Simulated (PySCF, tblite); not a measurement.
# C2H4BrCl3Ge: geometry, infrared bands and NMR shifts

Wanted: the infrared bands and NMR shifts of C2H4BrCl3Ge (`ClC[C](Cl)(Cl)[GeH2][Br]`), by calculation.

Computed with tblite 0.8.0 and PySCF 2.14.0, with density-fitted response routines of our own, on a single molecule in the gas phase. Atoms count from 0, in the outputs and in this text.

**1. The molecule as given**

11 atoms, charge 0, multiplicity 1; geometry from: force field or distance geometry start.

Bonds of the start (Å): Cl0–C1 1.80, C1–C2 1.51, C2–Cl3 1.77, C2–Cl4 1.78, C2–Ge5 1.97, Ge5–Br6 2.34, C1–H7 1.12, C1–H8 1.10, Ge5–H9 1.56, Ge5–H10 1.55.

**2. Geometry optimisation with GFN2-xTB**

The job: settings as JSON, then the geometry in Å.

```
{"job": {"kind": "relax", "xc": "GFN2-xTB", "basis": "xTB"}, "charge": 0, "multiplicity": 1}
Cl     0.511200     1.856300     0.914400
C      1.205800     0.674600    -0.246200
C      0.512100    -0.626800     0.063700
Cl     1.028400    -1.966600    -0.965000
Cl     0.905600    -1.047400     1.752600
Ge    -1.449300    -0.404200     0.014300
Br    -1.826600     1.837000    -0.523200
H      2.315500     0.635400    -0.122100
H      0.954300     1.028800    -1.262200
H     -2.095100    -1.321000    -1.072300
H     -2.056500    -0.663200     1.420000
```

On the command line:

```bash
$ OMP_NUM_THREADS=1 python probes_run.py task.json out
```

This one command runs all jobs of the session in turn.

What it wrote:

```text
step      E/eV     max force
  0    -707.64469    2.275
  1    -707.81799    1.837
  2    -708.10747    0.897
  3    -708.17493    0.637
  4    -708.23705    0.494
  5    -708.26786    0.411
  6    -708.28675    0.385
  7    -708.30389    0.391
  8    -708.31837    0.287
  9    -708.32593    0.194
 10    -708.32976    0.172
 11    -708.33303    0.206
 12    -708.33675    0.167
 13    -708.34076    0.163
 14    -708.34503    0.185
 15    -708.34980    0.231
 16    -708.35509    0.243
 17    -708.35982    0.195
 18    -708.36298    0.116
 19    -708.36509    0.130
 20    -708.36690    0.109
 21    -708.36856    0.116
 22    -708.37039    0.120
 23    -708.37309    0.162
 24    -708.37770    0.248
 25    -708.38546    0.333
 26    -708.39675    0.369
 27    -708.41011    0.338
 28    -708.42294    0.287
 29    -708.43246    0.297
 30    -708.44475    0.312
 31    -708.45739    0.287
 32    -708.46939    0.272
 33    -708.47790    0.429
 34    -708.49005    0.321
 35    -708.49983    0.252
 36    -708.51166    0.206
 37    -708.51571    0.151
 38    -708.51740    0.103
 39    -708.51872    0.074
 40    -708.51974    0.074
 41    -708.52081    0.102
 42    -708.52185    0.085
 43    -708.52263    0.058
 44    -708.52310    0.051
 45    -708.52339    0.046
 46    -708.52359    0.037
 47    -708.52375    0.030
 48    -708.52392    0.035
 49    -708.52412    0.057
 50    -708.52440    0.065
 51    -708.52468    0.047
 52    -708.52488    0.037
 53    -708.52500    0.029
 54    -708.52510    0.045
 55    -708.52524    0.048
 56    -708.52541    0.045
 57    -708.52556    0.038
 58    -708.52567    0.032
 59    -708.52576    0.028
 60    -708.52585    0.024
 61    -708.52596    0.030
 62    -708.52605    0.023
 63    -708.52611    0.018
 64    -708.52616    0.018
 65    -708.52621    0.019
 66    -708.52626    0.019
 67    -708.52631    0.020
 68    -708.52634    0.017
 69    -708.52638    0.019
 70    -708.52642    0.023
 71    -708.52647    0.019
 72    -708.52650    0.013
 73    -708.52651    0.011
 74    -708.52653    0.012
 75    -708.52655    0.014
 76    -708.52657    0.012
 77    -708.52659    0.008
```

Relaxation path: (not every step is listed)

```csv
step,energy from step 0 (eV),largest force (eV/Å)
0,0.0000,2.2749
1,-0.1733,1.8372
2,-0.4628,0.8972
3,-0.5302,0.6371
4,-0.5924,0.4942
5,-0.6232,0.4115
6,-0.6421,0.3846
7,-0.6592,0.3906
8,-0.6737,0.2871
14,-0.7003,0.1849
20,-0.7222,0.1086
26,-0.7521,0.3689
32,-0.8247,0.2721
38,-0.8727,0.1031
44,-0.8784,0.0507
50,-0.8797,0.0650
56,-0.8807,0.0446
62,-0.8814,0.0231
68,-0.8817,0.0171
72,-0.8818,0.0132
73,-0.8818,0.0106
74,-0.8818,0.0118
75,-0.8819,0.0137
76,-0.8819,0.0121
77,-0.8819,0.0079
```

Distances of close pairs at the start and the end, largest changes first:

```csv
bond,before (Å),after (Å),change (Å)
Ge5–Br6,2.335,2.271,-0.065
Ge5–H9,1.561,1.507,-0.054
Ge5–H10,1.553,1.504,-0.049
C2–Ge5,1.975,2.010,+0.035
C1–H7,1.117,1.091,-0.027
Cl0–C1,1.796,1.770,-0.026
C1–H8,1.105,1.092,-0.013
C2–Cl3,1.766,1.778,+0.012
```

The next job starts from the end point, and lists it.

**3. Vibrational analysis with GFN2-xTB**

The job: settings as JSON, then the geometry in Å.

```
{"job": {"kind": "ir", "xc": "GFN2-xTB", "basis": "xTB"}, "charge": 0, "multiplicity": 1}
Cl     0.605811     1.730706     1.222489
C      1.287003     0.710558    -0.053074
C      0.495818    -0.569038    -0.051648
Cl     0.835857    -1.475000    -1.543710
Cl     0.948950    -1.570679     1.345924
Ge    -1.492564    -0.327518     0.117012
Br    -2.134568     1.248185    -1.386478
H      2.347905     0.556262     0.147627
H      1.155414     1.236323    -1.001213
H     -2.119591    -1.627010    -0.319035
H     -1.924612     0.089881     1.496142
```

What it wrote:

```text
mode    cm-1     km/mol
  1      42.9      2.47
  2      60.2      3.30
  3      79.8      4.32
  4     119.5      7.15
  5     137.1      1.37
  6     174.1     13.16
  7     231.4      2.23
  8     274.2      6.55
  9     297.9      5.22
 10     324.9      2.57
 11     449.9     21.11
 12     482.8     44.76
 13     570.9     13.71
 14     648.7      3.81
 15     663.0    340.44
 16     712.0     67.43
 17     779.8     61.31
 18     788.7     91.77
 19     944.4      2.80
 20    1079.5      2.31
 21    1131.1      1.29
 22    1222.9      6.77
 23    1425.6     23.63
 24    1919.6     79.71
 25    1980.6    331.17
 26    2962.7      4.36
 27    2978.1      3.41
```

Which atoms move in the most intense modes:

```csv
cm⁻¹,km/mol,atoms
483,44.8,"H10 30 %, H9 29 %, C1 15 %"
663,340.4,"H9 56 %, H10 31 %"
712,67.4,"C1 41 %, C2 27 %, Cl0 17 %"
780,61.3,"C2 39 %, C1 24 %, H10 13 %, H9 11 %"
789,91.8,"H10 37 %, H9 37 %, C2 14 %"
1426,23.6,"H8 46 %, H7 45 %"
1920,79.7,"H9 51 %, H10 48 %"
1981,331.2,"H10 51 %, H9 47 %"
```

**4. Nuclear shieldings: PBE0/pcSseg-1**

The job, as its differences from that of step 3:

```diff
@@ -1,2 +1,2 @@
-{"job": {"kind": "ir", "xc": "GFN2-xTB", "basis": "xTB"}, "charge": 0, "multiplicity": 1}
+{"job": {"kind": "nmr", "xc": "PBE0", "basis": "pcSseg-1"}, "charge": 0, "multiplicity": 1}
 Cl     0.605811     1.730706     1.222489
```

With the program's defaults for keys left out, this is: GIAO PBE0/pcSseg-1 NMR shielding, non-relativistic, gas phase.

What it wrote:

```text
coarse grid: 53944 points
cycle   1  E = -6108.6452219468  dE = -1.040e+00  |g| = 1.156e+00  |ddm| = 3.506e+00
cycle   2  E = -6108.5372892740  dE =  1.079e-01  |g| = 1.187e+00  |ddm| = 1.531e+00
cycle   3  E = -6108.7189367231  dE = -1.816e-01  |g| = 3.299e-01  |ddm| = 1.245e+00
cycle   4  E = -6108.7423551125  dE = -2.342e-02  |g| = 1.067e-01  |ddm| = 3.970e-01
cycle   5  E = -6108.7444283810  dE = -2.073e-03  |g| = 1.875e-02  |ddm| = 9.839e-02
cycle   6  E = -6108.7444712794  dE = -4.290e-05  |g| = 3.857e-03  |ddm| = 1.710e-02
cycle   7  E = -6108.7444736755  dE = -2.396e-06  |g| = 9.798e-04  |ddm| = 5.483e-03
final grid: 105256 points
cycle   8  E = -6108.7444718603  dE =  4.205e-08  |g| = 1.345e-03  |ddm| = 3.517e-03
cycle   9  E = -6108.7444715852  dE =  2.751e-07  |g| = 1.870e-03  |ddm| = 3.677e-03
cycle  10  E = -6108.7444722785  dE = -6.933e-07  |g| = 1.382e-04  |ddm| = 1.956e-03
cycle  11  E = -6108.7444722820  dE = -3.463e-09  |g| = 3.788e-05  |ddm| = 1.587e-04
cycle  12  E = -6108.7444722823  dE = -3.201e-10  |g| = 1.148e-05  |ddm| = 4.689e-05
converged SCF energy = -6108.7444722823

GIAO shielding tensors (ppm)
atom      isotropic    diamagn.    paramagn.     s11        s22        s33       span
  0 Cl     801.895    1145.943    -344.048    588.457    792.383   1024.844    436.387
  1 C      127.336     244.314    -116.978    105.532    124.455    152.020     46.488
  2 C       94.376     245.385    -151.009     66.871     99.920    116.339     49.468
  3 Cl     639.394    1145.917    -506.523    372.462    565.566    980.154    607.692
  4 Cl     666.550    1146.017    -479.467    435.702    568.196    995.753    560.051
  5 Ge    1366.702    2751.695   -1384.993   1317.789   1337.619   1444.699    126.910
  6 Br    2756.058    3122.928    -366.870   2530.563   2816.425   2921.185    390.623
  7 H       27.620      27.839      -0.219     22.353     27.017     33.491     11.138
  8 H       27.415      27.840      -0.425     24.564     26.461     31.221      6.657
  9 H       26.428      26.652      -0.224     19.191     22.087     38.005     18.813
 10 H       25.788      26.320      -0.533     19.240     21.255     36.868     17.628
```

It took 49 s on 1 thread of Arm Neoverse V1, shared host; peak memory 0.91 GiB.

The references, computed at this level on geometries of the same kind, shield at (ppm): 1H TMS 31.72, 13C TMS 186.9, 73Ge GeMe4 1331, 35Cl HCl 950, 79Br HBr 2622. Their shielding less the atom's gives the shift. The references are single molecules in the gas phase. Atoms listed in one row are averaged.

```csv
atoms,environment,σ (ppm),δ (ppm)
C2,fully substituted sp3 carbon bonded to 2 Cl and Ge,94.4,92.5
C1,sp3 CH2 bonded to Cl,127.3,59.6
"H9, H10","hydrogen on a germanium bonded to C, Br",26.11,5.61
"H7, H8",hydrogen on an sp3 CH2 bonded to Cl,27.52,4.20
"Cl3, Cl4",chlorine bonded to C,653,297
Cl0,chlorine bonded to C,802,148
Ge5,"germanium bonded to C, Br, 2 H",1367,-36
Br6,bromine bonded to Ge,2756,-134
```

Charges from the same density, by scheme (e):

```csv
atoms,Mulliken,IAO,Hirshfeld,ESP fit
Cl0,-0.11,-0.07,-0.02,0.01
C1,-0.01,-0.25,-0.06,-0.62
C2,-0.68,-0.20,-0.02,-0.31
"Cl3, Cl4",0.01,-0.05,-0.03,0.06
Ge5,0.64,0.62,0.29,0.02
Br6,-0.34,-0.25,-0.12,-0.08
```

Mayer bond orders: Cl0–C1 0.98, C1–C2 0.91, C2–Cl3 1.04, C2–Cl4 1.02, C2–Ge5 0.68, Ge5–Br6 0.94.

**5. What came out**

```
                                                                quantity                 value
                               strongest single infrared mode (GFN2-xTB)  663 cm⁻¹, 340 km/mol
                                            zero-point energy (GFN2-xTB)         32.1 kcal/mol
                                  13C shifts against TMS (PBE0/pcSseg-1)        92.5, 59.6 ppm
  1H shifts against TMS (PBE0/pcSseg-1, means over atoms taken as alike)        5.61, 4.20 ppm
35Cl shifts against HCl (PBE0/pcSseg-1, means over atoms taken as alike)          297, 148 ppm
                               73Ge shifts against GeMe4 (PBE0/pcSseg-1)               -36 ppm
                                 79Br shifts against HBr (PBE0/pcSseg-1)              -134 ppm
```

What this shows: The optimisation took 77 steps and gained 0.882 eV; among the close pairs (by a distance rule), Ge5–Br6 changed most, from 2.335 to 2.271 Å. All 27 modes are real, so the xTB geometry is a minimum. The strongest single mode, at 663 cm⁻¹, moves mainly H9 and H10. GFN2-xTB is a fitted tight-binding method: band positions and strengths are rough. Its intensities can rank the bands wrongly. C2 stands next to heavy halogen, whose spin-orbit shielding this run leaves out, so the computed shift lies too far downfield, most of all for carbon beside Br or I. At PBE0/pcSseg-1: The largest span, 584 ppm, is at Cl3, Cl4, where the paramagnetic term is -493 ppm. Spin-orbit coupling is left out, which matters for shieldings and couplings at and beside the heavy atoms.
